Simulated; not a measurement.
# C₃H₉N₃O: energies up the ladder

The task, for C₃H₉N₃O: energies up the ladder.

Method: the levels named in each step.

## 1. Starting point

Bond lengths: C1–N2 1.447 Å, N2–C3 1.447 Å, N2–C4 1.446 Å, N5–N6 1.106 Å, N6–O7 1.150 Å, C1–H8 1.089 Å, C1–H9 1.103 Å, C1–H10 1.089 Å, C3–H11 1.089 Å, C3–H12 1.089 Å, C3–H13 1.102 Å, C4–H14 1.089 Å, C4–H15 1.089 Å, C4–H16 1.103 Å. Angles (14 of 22 angles, heavy atoms first): C1–N2–C3 111.5°, C1–N2–C4 111.6°, C3–N2–C4 111.2°, N5–N6–O7 180.0°, N2–C1–H8 109.2°, N2–C1–H9 112.8°, N2–C1–H10 109.1°, N2–C3–H11 109.2°, N2–C3–H12 109.1°, N2–C3–H13 112.8°, N2–C4–H14 109.1°, N2–C4–H15 109.1°, N2–C4–H16 112.8°, H8–C1–H9 108.7°.

Coordinates:

```xyz
16

C    -0.0013    1.3663    0.9709
N     0.9936    0.5044    1.5713
C     2.3062    1.1132    1.5478
C     1.0104   -0.8015    0.9497
N    -2.2085   -0.6924   -0.7686
N    -1.4969   -0.7340   -1.6138
O    -0.7568   -0.7772   -2.4935
H    -0.9804    0.8960    1.0554
H     0.2008    1.5755   -0.0935
H    -0.0228    2.3128    1.5088
H     2.2637    2.0742    2.0576
H     3.0073    0.4700    2.0778
H     2.6831    1.2746    0.5245
H     0.0227   -1.2521    1.0399
H     1.7284   -1.4345    1.4690
H     1.2902   -0.7628   -0.1169
```

## 2. A rough first relaxation, PBE-D4/def2-SVP

The input, input.yaml:

```yaml
crystal:
  periodic: [false, false, false]
  atoms:
    - { symbol: C, position_ang: [-0.00132, 1.36631, 0.97093] }
    - { symbol: "N", position_ang: [0.99357, 0.50445, 1.57129] }
    - { symbol: C, position_ang: [2.30616, 1.11315, 1.54776] }
    - { symbol: C, position_ang: [1.01037, -0.80147, 0.94971] }
    - { symbol: "N", position_ang: [-2.2085, -0.69242, -0.76858] }
    - { symbol: "N", position_ang: [-1.49691, -0.734, -1.6138] }
    - { symbol: O, position_ang: [-0.75678, -0.77721, -2.49355] }
    - { symbol: H, position_ang: [-0.98036, 0.89602, 1.05544] }
    - { symbol: H, position_ang: [0.20084, 1.57548, -0.09345] }
    - { symbol: H, position_ang: [-0.02285, 2.31283, 1.50878] }
    - { symbol: H, position_ang: [2.26375, 2.07422, 2.05759] }
    - { symbol: H, position_ang: [3.00732, 0.47004, 2.0778] }
    - { symbol: H, position_ang: [2.68314, 1.27459, 0.52453] }
    - { symbol: H, position_ang: [0.02267, -1.25214, 1.03987] }
    - { symbol: H, position_ang: [1.72839, -1.43447, 1.46899] }
    - { symbol: H, position_ang: [1.29023, -0.76282, -0.1169] }
basis:
  gaussian: { orbitals: def2-SVP }
hamiltonian:
  xc: pbe
  dispersion: d4
relax:
  f_tol: 0.03
  max_steps: 200
```

Started as:

```bash
$ dft run input.yaml --threads 4 --pin off --max-ram 10240MiB --backend cpu --events-out ev --progress --plain --runs-dir out
```

The program printed:

```text
Warning: RAYON_NUM_THREADS=4 ignored (pool sized by the plan → 4); use --threads N
The last accepted step is kept in <dir> (removed where the run ends without a failure and the disk answers)
Engine: dft, x86_64-unknown-linux-gnu
Functional definition: PBE
  parameter kappa = 0.804
  parameter beta = 0.06672455060314922
  exchange = pbe_x(kappa = kappa, mu = beta*pi^2/3)
  correlation = pbe_c(beta = beta)
1655 factors; their error is unknown
mean field evaluation 1: about -9739.9654 eV, gradient 7.6e1 eV
mean field evaluation 2: about -9710.6270 eV, gradient 1.3e2 eV
mean field evaluation 4: about -9752.6045 eV, gradient 2.5e1 eV
mean field evaluation 8: about -9753.7988 eV, gradient 3.4e-1 eV
mean field evaluation 16: about -9753.7112 eV, gradient 4.1e-3 eV
mean field -9753.71119519 eV, -358.4422751203 hartree, gradient 1.8e-5 eV, S^2 0.000000; 0 other end points of the search recorded, 0 dependent functions left out
the calculation of the forces begins
reference -9753.71122810 eV, -358.4422763297 hartree; 28, 28 occupied and 115, 115 virtual orbitals, 1655 factors
relax step   1: F+E_penalty+E_count = -9753.99405567 eV  Δ(F+E_penalty+E_count) = +0.000e0 eV  max|allowed force component| = 4.265e0 eV/Å  Δτ_max = 0.0000 Å  (31 SCF iters, accepted)
these checks for a lower state are left out or cut short: starts, cluster_reference, orbital_swaps, neighbouring_geometries, increment
1655 factors; their error is unknown
mean field -9753.96396353 eV, -358.4515641856 hartree, gradient 2.5e-5 eV, S^2 0.000000; 0 other end points of the search recorded, 0 dependent functions left out
the calculation of the forces begins
reference -9753.96399682 eV, -358.4515654087 hartree; 28, 28 occupied and 115, 115 virtual orbitals, 1655 factors
relax step   2: F+E_penalty+E_count = -9754.24069040 eV  Δ(F+E_penalty+E_count) = -2.466e-1 eV  max|allowed force component| = 5.062e-1 eV/Å  Δτ_max = 0.1093 Å  (32 SCF iters, accepted)
these checks for a lower state are left out or cut short: starts, cluster_reference, orbital_swaps, neighbouring_geometries, increment
1655 factors; their error is unknown
mean field evaluation 32: about -9753.9713 eV, gradient 3.2e-4 eV
mean field -9753.97133027 eV, -358.4518349083 hartree, gradient 2.2e-5 eV, S^2 0.000000; 0 other end points of the search recorded, 0 dependent functions left out
the calculation of the forces begins
reference -9753.97136344 eV, -358.4518361273 hartree; 28, 28 occupied and 115, 115 virtual orbitals, 1655 factors
relax step   3: F+E_penalty+E_count = -9754.25078713 eV  Δ(F+E_penalty+E_count) = -1.010e-2 eV  max|allowed force component| = 3.481e-1 eV/Å  Δτ_max = 0.1214 Å  (31 SCF iters, accepted)
these checks for a lower state are left out or cut short: starts, cluster_reference, orbital_swaps, neighbouring_geometries, increment
1655 factors; their error is unknown
mean field -9753.97383650 eV, -358.4519270106 hartree, gradient 2.1e-5 eV, S^2 0.000000; 0 other end points of the search recorded, 0 dependent functions left out
the calculation of the forces begins
reference -9753.97386962 eV, -358.4519282277 hartree; 28, 28 occupied and 115, 115 virtual orbitals, 1655 factors
relax step   4: F+E_penalty+E_count = -9754.25308159 eV  Δ(F+E_penalty+E_count) = -2.294e-3 eV  max|allowed force component| = 2.236e-1 eV/Å  Δτ_max = 0.0637 Å  (31 SCF iters, accepted)
these checks for a lower state are left out or cut short: starts, cluster_reference, orbital_swaps, neighbouring_geometries, increment
1655 factors; their error is unknown
mean field -9753.97536662 eV, -358.4519832413 hartree, gradient 2.1e-5 eV, S^2 0.000000; 0 other end points of the search recorded, 0 dependent functions left out
the calculation of the forces begins
reference -9753.97539967 eV, -358.4519844559 hartree; 28, 28 occupied and 115, 115 virtual orbitals, 1655 factors
relax step   5: F+E_penalty+E_count = -9754.25528291 eV  Δ(F+E_penalty+E_count) = -2.201e-3 eV  max|allowed force component| = 1.403e-2 eV/Å  Δτ_max = 0.0823 Å  (31 SCF iters, accepted)
these checks for a lower state are left out or cut short: starts, cluster_reference, orbital_swaps, neighbouring_geometries, increment
1655 factors; their error is unknown
mean field -9753.97109270 eV, -358.4518261776 hartree, gradient 2.2e-5 eV, S^2 0.000000; 0 other end points of the search recorded, 0 dependent functions left out
the calculation of the forces begins
reference -9753.97112582 eV, -358.4518273946 hartree; 28, 28 occupied and 115, 115 virtual orbitals, 1655 factors
relax step   6: F+E_penalty+E_count = -9754.25297549 eV  Δ(F+E_penalty+E_count) = +2.307e-3 eV  max|allowed force component| = 5.746e-1 eV/Å  Δτ_max = 0.1959 Å  (38 SCF iters, rejected (line search))
these checks for a lower state are left out or cut short: starts, cluster_reference, orbital_swaps, neighbouring_geometries, increment
1655 factors; their error is unknown
mean field evaluation 64: about -9753.9755 eV, gradient 2.3e-5 eV
mean field -9753.97551785 eV, -358.4519887989 hartree, gradient 2.3e-5 eV, S^2 0.000000; 0 other end points of the search recorded, 0 dependent functions left out
the calculation of the forces begins
reference -9753.97555089 eV, -358.4519900130 hartree; 28, 28 occupied and 115, 115 virtual orbitals, 1655 factors
relax step   7: F+E_penalty+E_count = -9754.25643863 eV  Δ(F+E_penalty+E_count) = -1.156e-3 eV  max|allowed force component| = 1.336e-1 eV/Å  Δτ_max = 0.0979 Å  (31 SCF iters, accepted)
these checks for a lower state are left out or cut short: starts, cluster_reference, orbital_swaps, neighbouring_geometries, increment
1655 factors; their error is unknown
mean field -9753.97519052 eV, -358.4519767699 hartree, gradient 2.5e-5 eV, S^2 0.000000; 0 other end points of the search recorded, 0 dependent functions left out
the calculation of the forces begins
reference -9753.97522369 eV, -358.4519779886 hartree; 28, 28 occupied and 115, 115 virtual orbitals, 1655 factors
relax step   8: F+E_penalty+E_count = -9754.25650649 eV  Δ(F+E_penalty+E_count) = -6.786e-5 eV  max|allowed force component| = 3.209e-1 eV/Å  Δτ_max = 0.0976 Å  (31 SCF iters, accepted)
these checks for a lower state are left out or cut short: starts, cluster_reference, orbital_swaps, neighbouring_geometries, increment
1655 factors; their error is unknown
mean field -9753.97672497 eV, -358.4520331596 hartree, gradient 2.0e-5 eV, S^2 0.000000; 0 other end points of the search recorded, 0 dependent functions left out
the calculation of the forces begins
reference -9753.97675817 eV, -358.4520343800 hartree; 28, 28 occupied and 115, 115 virtual orbitals, 1655 factors
relax step   9: F+E_penalty+E_count = -9754.25801422 eV  Δ(F+E_penalty+E_count) = -1.508e-3 eV  max|allowed force component| = 7.948e-2 eV/Å  Δτ_max = 0.0245 Å  (33 SCF iters, accepted)
these checks for a lower state are left out or cut short: starts, cluster_reference, orbital_swaps, neighbouring_geometries, increment
1655 factors; their error is unknown
mean field -9753.97673839 eV, -358.4520336531 hartree, gradient 1.9e-5 eV, S^2 0.000000; 0 other end points of the search recorded, 0 dependent functions left out
the calculation of the forces begins
reference -9753.97677161 eV, -358.4520348739 hartree; 28, 28 occupied and 115, 115 virtual orbitals, 1655 factors
relax step  10: F+E_penalty+E_count = -9754.25842045 eV  Δ(F+E_penalty+E_count) = -4.062e-4 eV  max|allowed force component| = 3.749e-3 eV/Å  Δτ_max = 0.0354 Å  (32 SCF iters, accepted)
these checks for a lower state are left out or cut short: starts, cluster_reference, orbital_swaps, neighbouring_geometries, increment
1655 factors; their error is unknown
mean field -9753.97635840 eV, -358.4520196886 hartree, gradient 2.0e-5 eV, S^2 0.000000; 0 other end points of the search recorded, 0 dependent functions left out
the calculation of the forces begins
reference -9753.97639164 eV, -358.4520209102 hartree; 28, 28 occupied and 115, 115 virtual orbitals, 1655 factors
relax step  11: F+E_penalty+E_count = -9754.25867453 eV  Δ(F+E_penalty+E_count) = -2.541e-4 eV  max|allowed force component| = 6.671e-2 eV/Å  Δτ_max = 0.0699 Å  (31 SCF iters, accepted)
these checks for a lower state are left out or cut short: starts, cluster_reference, orbital_swaps, neighbouring_geometries, increment
1655 factors; their error is unknown
mean field evaluation 96: about -9753.9765 eV, gradient 2.2e-4 eV
mean field -9753.97650087 eV, -358.4520249242 hartree, gradient 2.1e-5 eV, S^2 0.000000; 0 other end points of the search recorded, 0 dependent functions left out
the calculation of the forces begins
reference -9753.97653411 eV, -358.4520261458 hartree; 28, 28 occupied and 115, 115 virtual orbitals, 1655 factors
relax step  12: F+E_penalty+E_count = -9754.25877119 eV  Δ(F+E_penalty+E_count) = -9.666e-5 eV  max|allowed force component| = 1.590e-2 eV/Å  Δτ_max = 0.0091 Å  (34 SCF iters, accepted)
1655 factors; their error is unknown
mean field -9753.97650087 eV, -358.4520249242 hartree, gradient 3.4e-5 eV, S^2 0.000000; 1 other end points of the search recorded, 0 dependent functions left out
the calculation of the forces begins
reference -9753.97653411 eV, -358.4520261458 hartree; 28, 28 occupied and 115, 115 virtual orbitals, 1655 factors
Total energy: -9754.25880444 eV, -358.4623993889 hartree
Atom 0 at    -0.028705     1.356463     0.989683 Å, force     0.005051    -0.007081     0.009021 eV/Å
Atom 1 at     1.000372     0.513362     1.564492 Å, force     0.001634     0.005178    -0.008765 eV/Å
Atom 2 at     2.319120     1.104705     1.457855 Å, force    -0.005063    -0.002822     0.003353 eV/Å
Atom 3 at     0.960435    -0.839568     1.047045 Å, force     0.001251     0.002933     0.001943 eV/Å
Atom 4 at    -2.225659    -0.981918    -0.916009 Å, force     0.015870     0.005310    -0.014461 eV/Å
Atom 5 at    -1.398671    -0.648726    -1.635857 Å, force     0.000429     0.000867     0.000220 eV/Å
Atom 6 at    -0.541664    -0.303275    -2.381916 Å, force    -0.015904    -0.006392     0.013351 eV/Å
Atom 7 at    -1.029926     0.910043     1.161716 Å, force     0.000267     0.001065    -0.001075 eV/Å
Atom 8 at     0.090168     1.516923    -0.118615 Å, force    -0.001006     0.000921    -0.001775 eV/Å
Atom 9 at    -0.017378     2.356285     1.470750 Å, force    -0.000403     0.000487    -0.001432 eV/Å
Atom 10 at     2.329243     2.105770     1.936636 Å, force    -0.000035    -0.001411    -0.001480 eV/Å
Atom 11 at     3.065704     0.471535     1.980504 Å, force    -0.000615     0.000295    -0.001434 eV/Å
Atom 12 at     2.669714     1.234133     0.396016 Å, force     0.000573     0.000419     0.001318 eV/Å
Atom 13 at    -0.041059    -1.285763     1.218073 Å, force    -0.000273     0.000029     0.000715 eV/Å
Atom 14 at     1.706113    -1.472383     1.571269 Å, force    -0.000451     0.000569    -0.001013 eV/Å
Atom 15 at     1.181912    -0.905026    -0.055231 Å, force    -0.001326    -0.000370     0.001514 eV/Å
Dipole moment:     0.041312     0.015210    -0.105889 e Å
```

Run time: 12 s. Hardware: 4 threads of Intel Xeon 6975P-C (Granite Rapids), shared host; peak memory 0.21 GiB.

Relaxation path:

| step | E - E(step 1) (eV) | largest force component (eV/Å) |
| --- | --- | --- |
| 1 | 0.0000 | 4.2655 |
| 2 | -0.2466 | 0.5062 |
| 3 | -0.2567 | 0.3481 |
| 4 | -0.2590 | 0.2236 |
| 5 | -0.2612 | 0.0140 |
| 6 | -0.2589 | 0.5746 |
| 7 | -0.2624 | 0.1336 |
| 8 | -0.2625 | 0.3209 |
| 9 | -0.2640 | 0.0795 |
| 10 | -0.2644 | 0.0037 |
| 11 | -0.2646 | 0.0667 |
| 12 | -0.2647 | 0.0159 |

Step 1 is the start. Step 6 was tried and not accepted.

Before: Bond lengths: C1–N2 1.447 Å, N2–C3 1.447 Å, N2–C4 1.446 Å, N5–N6 1.106 Å, N6–O7 1.150 Å, C1–H8 1.089 Å, C1–H9 1.103 Å, C1–H10 1.089 Å, C3–H11 1.089 Å, C3–H12 1.089 Å, C3–H13 1.102 Å, C4–H14 1.089 Å, C4–H15 1.089 Å, C4–H16 1.103 Å. Angles (14 of 22 angles, heavy atoms first): C1–N2–C3 111.5°, C1–N2–C4 111.6°, C3–N2–C4 111.2°, N5–N6–O7 180.0°, N2–C1–H8 109.2°, N2–C1–H9 112.8°, N2–C1–H10 109.1°, N2–C3–H11 109.2°, N2–C3–H12 109.1°, N2–C3–H13 112.8°, N2–C4–H14 109.1°, N2–C4–H15 109.1°, N2–C4–H16 112.8°, H8–C1–H9 108.7°.

After: Bond lengths: C1–N2 1.449 Å, N2–C3 1.449 Å, N2–C4 1.449 Å, N5–N6 1.146 Å, N6–O7 1.188 Å, C1–H8 1.110 Å, C1–H9 1.126 Å, C1–H10 1.110 Å, C3–H11 1.110 Å, C3–H12 1.110 Å, C3–H13 1.126 Å, C4–H14 1.110 Å, C4–H15 1.110 Å, C4–H16 1.126 Å. Angles (14 of 22 angles, heavy atoms first): C1–N2–C3 112.3°, C1–N2–C4 112.5°, C3–N2–C4 112.3°, N5–N6–O7 180.0°, N2–C1–H8 110.2°, N2–C1–H9 113.5°, N2–C1–H10 110.2°, N2–C3–H11 110.2°, N2–C3–H12 110.2°, N2–C3–H13 113.6°, N2–C4–H14 110.2°, N2–C4–H15 110.2°, N2–C4–H16 113.5°, H8–C1–H9 107.8°.

(Continued in part 2 of 3.)
